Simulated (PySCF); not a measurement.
# A workflow on CH5BOSi (SMILES B[SiH2]C=O), part 2 of 2

PySCF 2.14.0. The steps go on from the part before.

### Step 4. The energy at M06-2X/def2-TZVPP (density fitting with def2-universal-jkfit) (run 9)

job.py

```python
from pyscf import gto, dft

molecule = gto.M(
    atom='''
B     -1.759921     1.623827    -2.034976
Si     1.167375    -0.392895    -0.719610
C      0.605807    -1.045846     2.831467
O      1.903132    -0.188591     4.488041
H     -3.860979     1.002124    -1.480973
H     -1.509799     3.426463    -3.368548
H      3.723407     0.711692    -1.047934
H      1.030878    -2.916165    -1.982402
H     -1.045591    -2.266543     3.326266
''',
    verbose=3,
    max_memory=1860,
    basis='def2-tzvpp',
    unit='bohr',
)

calc0 = dft.RKS(molecule)
calc0.xc = 'm06-2x'
calc0 = calc0.density_fit(auxbasis='def2-universal-jkfit')
calc0.conv_tol = 1e-10
calc0.grids.level = 4
calc0.kernel()
if not calc0.converged:
    calc0 = calc0.newton().run(calc0.mo_coeff, calc0.mo_occ)

etot = calc0.e_tot
print('E = %.10f Eh' % etot)
```

Launch:

```
$ OMP_NUM_THREADS=1 python job.py
```

The log of the run:

```text
converged SCF energy = -430.585122395562
E = -430.5851223956 Eh
```

It took 1.7 min on 1 thread of Arm Neoverse V2, shared host; peak memory 0.85 GiB.

### Step 5. A single-point energy at HF/STO-3G (run 10)

input.xyz

```xyz
9
CH5BOSi
B     -0.931310     0.859292    -1.076863
Si     0.617748    -0.207911    -0.380801
C      0.320579    -0.553438     1.498348
O      1.007094    -0.099798     2.374969
H     -2.043142     0.530301    -0.783697
H     -0.798951     1.813206    -1.782559
H      1.970342     0.376611    -0.554543
H      0.545517    -1.543168    -1.049042
H     -0.553303    -1.199403     1.760184
```

input.py

```python
from pyscf import gto

mol = gto.M(
    atom='input.xyz',
    verbose=3,
    basis='sto-3g',
    max_memory=1860,
    spin=0,
)

myscf = mol.RHF()
myscf.conv_tol = 1e-10
myscf.kernel()
if not myscf.converged:
    myscf = myscf.newton().run(myscf.mo_coeff, myscf.mo_occ)

etot = myscf.e_tot
print('E = %.10f Eh' % etot)
```

Launch:

```
$ OMP_NUM_THREADS=1 python input.py
```

The log of the run:

```text
converged SCF energy = -424.068434450044
E = -424.0684344500 Eh
```

Wall time 0.75 s (1 thread of Arm Neoverse V2, shared host); peak memory 0.12 GiB.

### Step 6. The series

```
run                                                             level      task  integral approximation  energy (Eh)  dipole moment (D) of the reference  HOMO energy (eV)  LUMO energy (eV)  wall time
  1     PBE0-D4/def2-TZVP (density fitting with def2-universal-jkfit)  optimise    def2-universal-jkfit  -430.381494                                2.31             -7.04             -2.82    6.6 min
  3                                                    MP2/def2-TZVPP    energy                    none  -429.866269                                2.92            -10.54              0.67       89 s
  4     RI-MP2/def2-QZVPP (density fitting with def2-universal-jkfit)    energy    def2-universal-jkfit  -429.922328                                2.95            -10.56              0.58       15 s
  5                                                 PBE-D4/def2-TZVPP    energy                    none  -430.346990                                1.90             -5.73             -3.76    1.9 min
  6  r2SCAN-D4/def2-TZVPP (density fitting with def2-universal-jkfit)    energy    def2-universal-jkfit  -430.562737                                2.12             -5.93             -3.49      2 min
  7                                               B3LYP-D4/def2-TZVPP    energy                    none  -430.713481                                2.32             -6.83             -3.03    1.9 min
  8                                                PBE0-D4/def2-TZVPP    energy                    none  -430.382513                                2.31             -7.04             -2.83    1.9 min
  9     M06-2X/def2-TZVPP (density fitting with def2-universal-jkfit)    energy    def2-universal-jkfit  -430.585122                                2.52             -8.39             -1.89    1.7 min
 10                                                         HF/STO-3G    energy                    none  -424.068434                                1.82             -7.69              5.91     0.75 s
```

### Step 7. What came out

The summary covers parts 1 to 2.

```
                        quantity          value
 run 10, HF/STO-3G: total energy  -424.06843 Eh
run 10, HF/STO-3G: dipole moment         1.82 D
  run 10, HF/STO-3G: HOMO energy       -7.69 eV
  run 10, HF/STO-3G: LUMO energy        5.91 eV
run 10, HF/STO-3G: HOMO–LUMO gap       13.60 eV
```

What this shows: Over runs 5, 6, 7, 8, 9, 10 the dipole moment (its size) runs from 1.82 D (HF/STO-3G) to 2.52 D (M06-2X/def2-TZVPP). The two ends differ in method and basis. Over runs 5, 6, 7, 8, 9, 10 the HOMO–LUMO gap runs from 1.98 eV (PBE-D4/def2-TZVPP) to 13.60 eV (HF/STO-3G). Totals of different functionals can't be ranked against each other. In run 10 the basis is minimal, so the values are rough. All runs together took 18 min, the longest 6.6 min.
